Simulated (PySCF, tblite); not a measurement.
**C6H12BrNSi: geometry, infrared bands and NMR shifts**

Aim: predict the infrared bands and NMR shifts of C6H12BrNSi (`C=C(C)[C@@H](/N=C/C)[SiH2]Br`).

Computed with tblite 0.8.0 and PySCF 2.14.0, with density-fitted response routines of our own, on a single molecule in the gas phase. Atoms count from 0, in the outputs and in this text.

## (1) The starting structure

21 atoms, charge 0, multiplicity 1; geometry from: force field or distance geometry start.

Bonds of the start (Å): C0–C1 1.35, C1–C2 1.50, C1–C3 1.53, C3–N4 1.48, N4–C5 1.28, C5–C6 1.50, C3–Si7 1.90, Si7–Br8 2.22, C0–H9 1.10, C0–H10 1.08, C2–H11 1.10, C2–H12 1.11, C2–H13 1.09, C3–H14 1.11, C5–H15 1.12, C6–H16 1.10, C6–H17 1.09, C6–H18 1.09, Si7–H19 1.49, Si7–H20 1.48.

## (2) Geometry optimisation with GFN2-xTB

The job: settings as JSON, then the geometry in Å.

```
{"job": {"kind": "relax", "xc": "GFN2-xTB", "basis": "xTB"}, "charge": 0, "multiplicity": 1}
C     -1.396300     0.118000     1.974300
C     -1.106100    -0.137400     0.681300
C     -1.599300    -1.400000     0.028000
C     -0.206700     0.800700    -0.126400
N      0.926200     0.026100    -0.676000
C      1.878600    -0.202200     0.145800
C      3.097400    -0.964000    -0.282700
Si    -1.066300     1.737300    -1.539900
Br    -2.619800     3.071500    -0.678000
H     -2.036500    -0.548000     2.563600
H     -1.047300     1.011000     2.477300
H     -2.244600    -1.159600    -0.833300
H     -2.215400    -2.003600     0.718900
H     -0.772200    -2.021200    -0.318500
H      0.182000     1.598300     0.533400
H      1.859000     0.142900     1.210600
H      3.190800    -1.855500     0.349400
H      3.025000    -1.265500    -1.329300
H      3.979600    -0.338100    -0.123900
H     -1.730700     0.808000    -2.498600
H     -0.106400     2.598000    -2.276500
```

On the command line:

```sh
OMP_NUM_THREADS=1 python probes_run.py task.json out
```

This one command runs all jobs of the session in turn.

**Question.** This job is followed by: GFN2-xTB harmonic vibrations, gas phase; GIAO PBE0/pcSseg-1 NMR shielding, non-relativistic, gas phase. What will the session give for the following? strongest single infrared mode (GFN2-xTB); zero-point energy (GFN2-xTB); ¹³C shifts against TMS (PBE0/pcSseg-1); ¹H shifts against TMS (PBE0/pcSseg-1, means over atoms taken as alike); ¹⁵N shifts against NH3 (PBE0/pcSseg-1); ²⁹Si shifts against TMS (PBE0/pcSseg-1); ⁷⁹Br shifts against HBr (PBE0/pcSseg-1); surface potential, least and greatest.

**Answer**, as computed:

```
                                                              quantity                                               value
                             strongest single infrared mode (GFN2-xTB)                                709 cm⁻¹, 477 km/mol
                                          zero-point energy (GFN2-xTB)                                      101.5 kcal/mol
                                ¹³C shifts against TMS (PBE0/pcSseg-1)           163.0, 151.5, 117.3, 77.6, 27.1, 20.1 ppm
¹H shifts against TMS (PBE0/pcSseg-1, means over atoms taken as alike)  7.96, 5.18, 5.16, 5.12, 4.65, 4.04, 2.23, 2.12 ppm
                                ¹⁵N shifts against NH3 (PBE0/pcSseg-1)                                           366.2 ppm
                               ²⁹Si shifts against TMS (PBE0/pcSseg-1)                                           -22.5 ppm
                               ⁷⁹Br shifts against HBr (PBE0/pcSseg-1)                                            -139 ppm
                                 surface potential, least and greatest                                  -0.99 V and 0.97 V
```

**Reading.** Over 125 steps the energy fell by 0.305 eV; of the close pairs, C3–N4 changed most, 1.478 to 1.427 Å. All 57 modes are real, so the xTB geometry is a minimum. The strongest single mode, at 709 cm⁻¹, moves mainly H19 and H20. GFN2-xTB is a fitted tight-binding method: band positions and strengths are rough. Its intensities can rank the bands wrongly. At PBE0/pcSseg-1: The largest span, 617 ppm, is at N4, where the paramagnetic term is -431 ppm. At PBE0/pcSseg-1, counted by nearest atom on the grid, the HOMO lies on C0 35 %; C1 25 %, the LUMO on C5 30 %; N4 23 %. Spin-orbit coupling is left out, which matters for shieldings and couplings at and beside the heavy atoms.

Wall time with 21 atoms in the input: PBE0/pcSseg-1 NMR shielding in PySCF, 88 s, on one thread of Arm Neoverse V1. The hosts were shared with other jobs, which can slow a run.
